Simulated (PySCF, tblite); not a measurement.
**C₄H₈BNO: geometry, infrared bands and NMR shifts**

Wanted: the infrared bands and NMR shifts of C₄H₈BNO (`CCOB(C)C#N`), by calculation.

Programs: tblite 0.8.0 and PySCF 2.14.0, with density-fitted response routines of our own. Each step states its level of theory. These are calculated values for one molecule in the gas phase, unless marked as measured. Atoms count from 0, in the outputs and in this text.

## 1. The starting structure

15 atoms, charge 0, multiplicity 1; geometry from: force field or distance geometry start.

Bonds of the start (Å): C0–C1 1.54, C1–O2 1.41, O2–B3 1.47, B3–C4 1.60, B3–C5 1.53, C5–N6 1.16, C0–H7 1.11, C0–H8 1.12, C0–H9 1.08, C1–H10 1.11, C1–H11 1.10, C4–H12 1.10, C4–H13 1.10, C4–H14 1.12.

## 2. Optimising the geometry with GFN2-xTB

The job: settings as JSON, then the geometry in Å.

```
{"job": {"kind": "relax", "xc": "GFN2-xTB", "basis": "xTB"}, "charge": 0, "multiplicity": 1}
C      2.437200    -0.246900    -0.279900
C      0.934200    -0.085600    -0.567000
O      0.381300     0.380000     0.648300
B     -1.063500     0.552100     0.412600
C     -1.900900    -0.817100     0.410900
C     -1.774300     1.904700     0.414700
N     -2.313100     2.929900     0.425700
H      2.545500    -1.186700     0.297900
H      2.684800     0.630500     0.364000
H      3.010900    -0.262100    -1.199300
H      0.447400    -1.042700    -0.845200
H      0.738000     0.614100    -1.397600
H     -1.674400    -1.344600    -0.527100
H     -2.969500    -0.608600     0.554000
H     -1.488100    -1.409200     1.265900
```

On the command line:

```console
$ OMP_NUM_THREADS=1 python probes_run.py task.json out
```

One launch serves the whole session: the jobs run in the order shown.

**Question.** This job is followed by: GFN2-xTB harmonic vibrations, gas phase; GIAO PBE0/pcSseg-1 NMR shielding, non-relativistic, gas phase. Predict these results of the whole session: strongest single infrared mode (GFN2-xTB); zero-point energy (GFN2-xTB); ¹³C shifts against TMS (PBE0/pcSseg-1); ¹H shifts against TMS (PBE0/pcSseg-1, means over atoms taken as alike); ¹⁷O shifts against H2O (PBE0/pcSseg-1); ¹¹B shifts against BF3·OEt2 (PBE0/pcSseg-1); ¹⁵N shifts against NH3 (PBE0/pcSseg-1).

As calculated:

| quantity | value |
| --- | --- |
| strongest single infrared mode (GFN2-xTB) | 1363 cm⁻¹, 273 km/mol |
| zero-point energy (GFN2-xTB) | 74.3 kcal/mol |
| ¹³C shifts against TMS (PBE0/pcSseg-1) | 129.1, 66.8, 20.4, 4.0 ppm |
| ¹H shifts against TMS (PBE0/pcSseg-1, means over atoms taken as alike) | 4.35, 1.34, 0.64 ppm |
| ¹⁷O shifts against H2O (PBE0/pcSseg-1) | 225.6 ppm |
| ¹¹B shifts against BF3·OEt2 (PBE0/pcSseg-1) | 35.2 ppm |
| ¹⁵N shifts against NH3 (PBE0/pcSseg-1) | 349.7 ppm |

Relaxing lowered the energy by 1.232 eV in 141 steps; the close pair that moved most is O2–B3, from 1.474 to 1.327 Å. No mode is imaginary among the 39: a minimum at this level. The strongest single mode, at 1363 cm⁻¹, moves mainly B3 and O2. GFN2-xTB is a fitted tight-binding method: band positions and strengths are rough. Its intensities can rank the bands wrongly. H10, H11 (mean) (hydrogen on an sp3 CH2 bonded to O) lies farthest downfield among hydrogen, at 4.35 ppm; its carbon carries O, hence the downfield position. At PBE0/pcSseg-1: The largest span, 539 ppm, is at N6, where the paramagnetic term is -420 ppm.

Wall times with 15 atoms in the input: PBE0/pcSseg-1 NMR shielding in PySCF, 22 s, on one thread of Arm Neoverse V1. The hosts were shared with other jobs, which can slow a run.
